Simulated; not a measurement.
# ZrHO (quartet): the correlation ladder at a displaced geometry (v2), def2-SVP

One table from this session's results is given with a row withheld; the runs are named, their logs left out.

Method: def2-SVP, core rule «outside noble gas», up to 5 orbitals frozen; program: unnamed code, Gaussian basis.

To be run: UHF; CCSD(T) on ROHF; CCSD(T) on UHF; CISD as a restricted active space (open shells left free, so some higher excitations enter); CCSDT(Q) on ROHF; CCSDT(Q) on UHF.

30 further runs of the same task are left out: 6 for a known fault of the program, 11 that didn't finish, 13 set aside as unsound or not needed. Runs told in other sessions of the task aren't counted.

**The geometry**

The geometry is a PBE0/def2-TZVP stationary point (not a proven minimum) with its atoms shifted at random (size 0.100 Å). No spin-orbit coupling is included. Elements past krypton take def2 core potentials.

3 atoms, charge 0, spin multiplicity 4.

Atoms are counted from 1 here; the program's logs count them from 0.

Bond lengths: Zr1–O2 1.791 Å, Zr1–H3 2.022 Å. Angles: O2–Zr1–H3 156.6°.

Set-up of the first run:

in.yaml

```yaml
crystal:
  periodic: [false, false, false]
  atoms:
    - {symbol: Zr, position_ang: [0.025195, -0.024143, 0.245077]}
    - {symbol: O, position_ang: [-0.139680, 0.099517, -1.533718]}
    - {symbol: H, position_ang: [-0.063059, 0.605389, 2.164449]}
basis:
  gaussian: {orbitals: def2-SVP}
magnetization: {spin_polarized: true, initial_magnetization: 3}
hamiltonian: {xc: hf}
output: {orbitals: {seedname: orbitals}}
```

Command:

```sh
> dft run in.yaml --threads 1 --pin off --events-out ev --progress --plain --max-ram 2393MiB
```

Steps of the session up to this table: UHF; CCSD(T) on ROHF; CCSD(T) on UHF; CISD as a restricted active space (open shells left free, so some higher excitations enter); CCSDT(Q) on ROHF; CCSDT(Q) on UHF.

One of the session's tables, all rows but one given; the rest of the session is left out.

It belongs to the step «Misses and costs». 

| method | from RCCSDT(Q) (meV) |
| --- | --- |
| UHF | +7003.9 |
| RMP2 | +103.2 |
| UMP2 | +1386.7 |
| RCCSD | +492.4 |
| UCCSD | +450.7 |
| RCCSD(T) | +43.4 |
| UCCSD(T) | +139.3 |
| RCCSDT | +19.5 |
| UCCSDT | ? |
| RCCSDT(Q) | 0 |
| UCCSDT(Q) | -35.3 |

Q: Estimate the row for UCCSDT from the others.

The run gave: from RCCSDT(Q) (meV): +33.2. In the column «from RCCSDT(Q) (meV)» it lies between RCCSDT (+19.5) and RCCSD(T) (+43.4).

Not comparable, so not listed: CISD as a restricted active space (open shells left free, so some higher excitations enter) (they don't share determinant, frozen orbitals or solution with the rows shown, or repeat one).

Left out of the table: ROHF (another determinant or state than the rows shown).

To keep in mind: The report flags that the cluster equations may have other roots. The program flags RCCSD(T), UCCSD(T), RCCSDT(Q) as in doubt, so the zero of the table is itself unsure. Warnings: coupled cluster took another determinant than the lowest. Restricted and unrestricted rows rest on different reference determinants; a gap between their highest levels can come from leftover correlation error, from unlike frozen cores or from another state. Warnings in the runs' records: large orbital response.

Run times: 6 timed runs behind this (inputs of 3 atoms) took 2.3 to 96 s of wall time each (median 23 s), on one thread of Intel Xeon Platinum 8581C. For example: CCSD(T)/def2-SVP (2 runs), 21 to 25 s each; CCSDT(Q)/def2-SVP (2 runs), 52 to 96 s each. The times give a sense of scale, and aren't a controlled comparison. The hosts were shared, so the times are rough. The program was a development build.
